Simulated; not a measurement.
# Ti2NO: properties of a relaxed candidate, part 3 of 4

Aim: for this structure of Ti2NO, compute bands, density of states and charges, tighten the relaxation, compute its phonons and get its elastic tensor.

DFT PBE, scalar-relativistic, plane waves, PAW. Earlier steps stand in the parts before.

**6. Phonons at the zone centre**

Contents of input.yaml:

```yaml
crystal:
  lattice:
    - [1.5118200078, 0.8728496884, 4.9744796002]
    - [-1.5118200078, 0.8728496884, 4.9744796002]
    - [0.0, -1.7456993769, 4.9744796002]
  atoms:
    - { symbol: Ti, position: [0.2404488182, 0.2404488182, 0.2404488182] }
    - { symbol: Ti, position: [0.7595511818, 0.7595511818, 0.7595511818] }
    - { symbol: "N", position: [0.5, 0.5, 0.5] }
    - { symbol: O, position: [0.0, 0.0, 0.0] }
basis:
  ecutwfc: 420
kpoints:
  mp_grid: { grid: [18, 18, 18] }
hamiltonian:
  xc: pbe
scf:
  occupations: { method: fermi_dirac, width: 0.15 }
output:
  eigenvalues: true
phonons:
  method: dfpt
  eigenvectors: true
```

The run is started by

```console
$ dft run input.yaml --threads 1 --pin off --max-ram 2560MiB --backend cpu --events-out ev --progress --plain --runs-dir out
```

Log:

```text
Warning: RAYON_NUM_THREADS=1 ignored (pool sized by the plan → 1); use --threads N
Engine: dft, x86_64-unknown-linux-gnu
Pseudopotentials: kind: paw
Pseudopotential: Ti, paw, valence charge 12, recommended cutoff 420 eV (normal), Ti.paw
Pseudopotential: N, paw, valence charge 5, recommended cutoff 420 eV (normal), N.paw
Pseudopotential: O, paw, valence charge 6, recommended cutoff 420 eV (normal), O.paw
Functional definition: PBE
  parameter kappa = 0.804
  parameter beta = 0.06672455060314922
  exchange = pbe_x(kappa = kappa, mu = beta*pi^2/3)
  correlation = pbe_c(beta = beta)
Crystal: 4 atoms, lattice volume = 39.386 Å³
Basis set: ecut = 420 eV, 779 PW (Γ), exchange–correlation on 72×72×72 points (8 copies of the dense FFT grid, shifted against one another)
Bands: 22, of which v1, the nominal top of the filled ones, is band 18 counted from 1 (17 counted from 0)
Symmetry: 12 space group operations
k-points: 1550 of 5832 (irreducible under 2 space group operations, time reversal used)
Non-local potential: Ti, projectors of the file, l = 0: 3, l = 1: 2, l = 2: 3, l = 3: 1
Non-local potential: N, projectors of the file, l = 0: 2, l = 1: 2, l = 2: 1
Non-local potential: O, projectors of the file, l = 0: 2, l = 1: 2, l = 2: 1
PAW form: soft (Blöchl's): semilocal exchange-correlation on the pseudo side does not see the compensation charge
PAW one-centre angular grid: Ti, 590 points (default); XC on 64 Gauss nodes
PAW one-centre angular grid: N, 110 points (default); XC on 64 Gauss nodes
PAW one-centre angular grid: O, 110 points (default); XC on 64 Gauss nodes
Initial density: superposition of atomic densities (neutral atoms: chi_scale 0, normalization atom), corrected by the library's trained network
Initial wavefunctions: pseudopotential atomic-orbital guess
Functional: x = pbe(κ = 0.804, μ = 0.2195149727645171), c = pbe(β = 0.06672455060314922)
SCF iter   1: F=—  HF=-5956.816418 eV  |F-HF|=—  |Δ(HF+E_count)|=         —  Δρ=4.48e-3  dr2=1.50e-2  ethr=1.77e-3  ⟨swp⟩=4.7  Hψ=298556  notcnv=0
automatic band count: the SCF goes on with 26 bands, as 22 were too few: the levels above may hold too much charge
preconditioner: auto → Kerker (q_TF=auto, 2.675 Å⁻¹)  [metal: Δε(μ)=0.002 eV  Ē_g=10.107 eV  σ=0.150 eV  W_gap=0.00  n_scr=16 (ndim 8)  ℏωp=25.8 eV  f_vac=0.000  D(μ)=1.74/eV (n_scr^D=16)]
SCF iter   2: F=—  HF=-5956.814732 eV  |F-HF|=—  |Δ(HF+E_count)|=   1.69e-3  Δρ=2.73e-3  dr2=7.89e-3  ethr=4.29e-5  ⟨swp⟩=1.1  Hψ=52793  notcnv=0
SCF iter   3: F=—  HF=-5956.812951 eV  |F-HF|=—  |Δ(HF+E_count)|=   1.78e-3  Δρ=7.38e-4  dr2=8.25e-4  ethr=2.25e-5  ⟨swp⟩=2.0  Hψ=43303  notcnv=0
SCF iter   4: F=—  HF=-5956.812744 eV  |F-HF|=—  |Δ(HF+E_count)|=   2.07e-4  Δρ=2.75e-4  dr2=3.83e-5  ethr=2.36e-6  ⟨swp⟩=2.2  Hψ=49315  notcnv=0
SCF iter   5: F=—  HF=-5956.812740 eV  |F-HF|=—  |Δ(HF+E_count)|=   3.75e-6  Δρ=5.25e-5  dr2=1.12e-6  ethr=1.09e-7  ⟨swp⟩=2.0  Hψ=51849  notcnv=0
SCF iter   6: F=—  HF=-5956.812739 eV  |F-HF|=—  |Δ(HF+E_count)|=   8.01e-7  Δρ=1.61e-5  dr2=8.24e-8  ethr=3.19e-9  ⟨swp⟩=2.8  Hψ=72417  notcnv=0
SCF iter   7: F=—  HF=-5956.812739 eV  |F-HF|=—  |Δ(HF+E_count)|=   1.27e-9  Δρ=4.39e-6  dr2=6.58e-9  ethr=2.36e-10  ⟨swp⟩=2.5  Hψ=67078  notcnv=0
SCF iter   8: F=—  HF=-5956.812739 eV  |F-HF|=—  |Δ(HF+E_count)|=  3.18e-10  Δρ=9.95e-7  dr2=2.92e-10  ethr=1.88e-11  ⟨swp⟩=2.1  Hψ=57367  notcnv=0
SCF iter   9: F=—  HF=-5956.812739 eV  |F-HF|=—  |Δ(HF+E_count)|=  4.55e-11  Δρ=2.13e-7  dr2=1.04e-11  ethr=1.00e-12  ⟨swp⟩=2.4  Hψ=61889  notcnv=0
SCF iter  10: F=-5956.812739 eV  HF=-5956.812739 eV  |F-HF|=1.82e-12  |Δ(HF+E_count)|=  9.09e-13  Δρ=5.19e-8  dr2=7.71e-13  ethr=1.00e-12  ⟨swp⟩=5.0  Hψ=138225  notcnv=0
the search or the solves at the SCF's close seem to have found levels that the self-consistency loop had missed (the run counts 2). By its estimate they hold under 1e-12 electrons; where the run keeps them, the occupations were computed again with them
SCF 1 converged in 10 iterations: F = -5956.812739 eV  dr2 = 7.71e-13
DFPT response loops at Γ: preconditioner auto → Kerker (q_TF=auto, 2.675 Å⁻¹) (partly filled bands, converged f_vac=0.000); β = 1.00, the filter's whole step (`scf.mixing.beta` (0.50) is not read by the response loops under this deck's `scf.mixing.preconditioner`; to damp them name `kerker` or `kerker_dos`, under which they read `scf.mixing.beta`, and type it under 1.00, their step now; both keys bind the ground state too); Broyden in place of MSR1
the response loops of the zone centre start from zero, take more passes and end by a threshold: the memory limit or budget leaves too little room for the subspace of the ground state's own states beside the solves, or none could be made (phonons.method)
```

Wall time 35 min (1 thread of Intel Xeon Platinum 8375C at 2.90GHz (Ice Lake), shared host).

Time ran out before the run ended; nothing from it is used below.

(Part 3 of 4 ends here.)
